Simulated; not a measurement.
# C2H8OSn (SMILES [CH3][SnH]([CH3])[OH]): HF/def2-SVP (core potential)

Aim: the vertical ionisation energy of C2H8OSn at HF/def2-SVP (core potential), from 2 runs. 

The results are computed with an electronic-structure code.

26 further runs of the same task are left out: 26 set aside as unsound or not needed. Runs told in other sessions of the task aren't counted.

## 1. The system as given

C2H8OSn has 12 atoms, charge 0, and is taken as a singlet. As SMILES, `[CH3][SnH]([CH3])[OH]`. Geometry: relaxed at PBE0-D4/def2-TZVP. This is one conformer, not always the lowest.

Bond lengths: C1–Sn2 2.127 Å, Sn2–C3 2.137 Å, Sn2–O4 1.979 Å, C1–H5 1.090 Å, C1–H6 1.091 Å, C1–H7 1.090 Å, Sn2–H8 1.719 Å, C3–H9 1.091 Å, C3–H10 1.090 Å, C3–H11 1.090 Å, O4–H12 0.959 Å. Some angles: C1–Sn2–C3 113.4°, C1–Sn2–O4 102.6°, C3–Sn2–O4 107.5°, C1–Sn2–H8 113.5°, C3–Sn2–H8 111.6°, O4–Sn2–H8 107.5°, Sn2–C1–H5 109.7°, Sn2–C1–H6 110.8°, Sn2–C1–H7 109.2°, Sn2–C3–H9 110.5°.

## 2. A single-point energy at HF/def2-SVP (core potential)

molecule.yaml reads:

```yaml
crystal:
  periodic: [false, false, false]
  atoms:
    - {symbol: C, position_ang: [-0.737300, 1.161600, -1.330200]}
    - {symbol: Sn, position_ang: [-0.473900, -0.166600, 0.310700]}
    - {symbol: C, position_ang: [1.517400, -0.173800, 1.086500]}
    - {symbol: O, position_ang: [-0.798900, -1.938100, -0.509600]}
    - {symbol: H, position_ang: [-1.759600, 1.088500, -1.700500]}
    - {symbol: H, position_ang: [-0.537700, 2.191200, -1.031000]}
    - {symbol: H, position_ang: [-0.050000, 0.883400, -2.129700]}
    - {symbol: H, position_ang: [-1.637800, 0.046600, 1.558200]}
    - {symbol: H, position_ang: [1.775800, 0.808400, 1.485200]}
    - {symbol: H, position_ang: [1.607000, -0.911900, 1.883800]}
    - {symbol: H, position_ang: [2.214500, -0.428400, 0.287800]}
    - {symbol: H, position_ang: [-1.042500, -2.616300, 0.122900]}
basis:
  gaussian:
    orbitals: def2-SVP
total_charge: 0
hamiltonian:
  xc: hf
accuracy: high
output:
  orbitals: {seedname: orbitals}
```

Run with:

```bash
$ dft run molecule.yaml --threads 1 --pin off --max-ram 2610MiB --events-out events.jsonl --progress --plain --runs-dir runs
```

The program printed:

```text
Warning: RAYON_NUM_THREADS=1 ignored (pool sized by the plan → 1); use --threads N
Functional definition: HF
  name "HF"
  exchange = exact_x
  correlation = 0
2661 factors; integrals over basis functions are off by at most 9.5e-9 eV
mean field evaluation 1: about -10022.3717 eV, gradient 4.4e1 eV
mean field evaluation 2: about -10022.4863 eV, gradient 4.4e1 eV
mean field evaluation 4: about -10026.7859 eV, gradient 3.8e0 eV
mean field evaluation 8: about -10026.8431 eV, gradient 1.9e-4 eV
mean field -10026.84305872 eV, -368.4796859694 hartree, gradient 1.8e-8 eV, S^2 0.000000; 0 other end points of the search recorded, 0 dependent functions left out
reference -10026.84305872 eV, -368.4796859694 hartree; 25, 25 occupied and 83, 83 virtual orbitals, 2661 factors
Total energy: -10026.84305872 eV, -368.4796859694 hartree
```

It took 6.3 s on 1 thread of Arm Neoverse V1, shared host; peak memory 0.37 GiB.

## 3. The doublet cation

job.yaml reads:

```yaml
crystal:
  periodic: [false, false, false]
  atoms:
    - {symbol: C, position_ang: [-0.737300, 1.161600, -1.330200]}
    - {symbol: Sn, position_ang: [-0.473900, -0.166600, 0.310700]}
    - {symbol: C, position_ang: [1.517400, -0.173800, 1.086500]}
    - {symbol: O, position_ang: [-0.798900, -1.938100, -0.509600]}
    - {symbol: H, position_ang: [-1.759600, 1.088500, -1.700500]}
    - {symbol: H, position_ang: [-0.537700, 2.191200, -1.031000]}
    - {symbol: H, position_ang: [-0.050000, 0.883400, -2.129700]}
    - {symbol: H, position_ang: [-1.637800, 0.046600, 1.558200]}
    - {symbol: H, position_ang: [1.775800, 0.808400, 1.485200]}
    - {symbol: H, position_ang: [1.607000, -0.911900, 1.883800]}
    - {symbol: H, position_ang: [2.214500, -0.428400, 0.287800]}
    - {symbol: H, position_ang: [-1.042500, -2.616300, 0.122900]}
basis:
  gaussian:
    orbitals: def2-SVP
total_charge: 1
magnetization:
  spin_polarized: true
  initial_magnetization: 1
hamiltonian:
  xc: hf
accuracy: high
output: {orbitals: {seedname: orbitals}}
```

Run with:

```bash
$ dft run job.yaml --threads 1 --pin off --max-ram 2610MiB --events-out events.jsonl --progress --plain --runs-dir runs
```

The program printed (excerpt; [...] marks lines left out):

```text
Warning: RAYON_NUM_THREADS=1 ignored (pool sized by the plan → 1); use --threads N
[... 2 set-up lines as earlier in the session ...]
[...]
2661 factors; integrals over basis functions are off by at most 9.5e-9 eV
[...]
mean field -10017.95616969 eV, -368.1530988217 hartree, gradient 3.0e-8 eV, S^2 0.760883; 5 other end points of the search recorded, 0 dependent functions left out
reference -10017.95616969 eV, -368.1530988217 hartree; 25, 24 occupied and 83, 84 virtual orbitals, 2661 factors
Total energy: -10017.95616969 eV, -368.1530988217 hartree
```

It took 37 s on 1 thread of Arm Neoverse V1, shared host; peak memory 0.57 GiB.

## 4. Results

Level: HF/def2-SVP (core potential).

| quantity | value |
| --- | --- |
| singlet C2H8OSn: total energy | -368.47969 Eh |
| singlet C2H8OSn: HOMO energy | -10.75 eV |
| singlet C2H8OSn: LUMO energy | 3.63 eV |
| singlet C2H8OSn: HOMO–LUMO gap | 14.38 eV |
| doublet cation: total energy | -368.15310 Eh |
| doublet cation: HOMO energy (highest over α and β) | -15.74 eV |
| doublet cation: LUMO energy (lowest over α and β) | -6.24 eV |
| doublet cation: ⟨S²⟩ | 0.761 |
| vertical ionisation energy (to the doublet cation) | 8.887 eV |

In words: The vertical ionisation energy comes to 8.89 eV (857 kJ/mol). −ε(HOMO) before ionisation, 10.75 eV, is 1.87 eV above this ionisation energy.
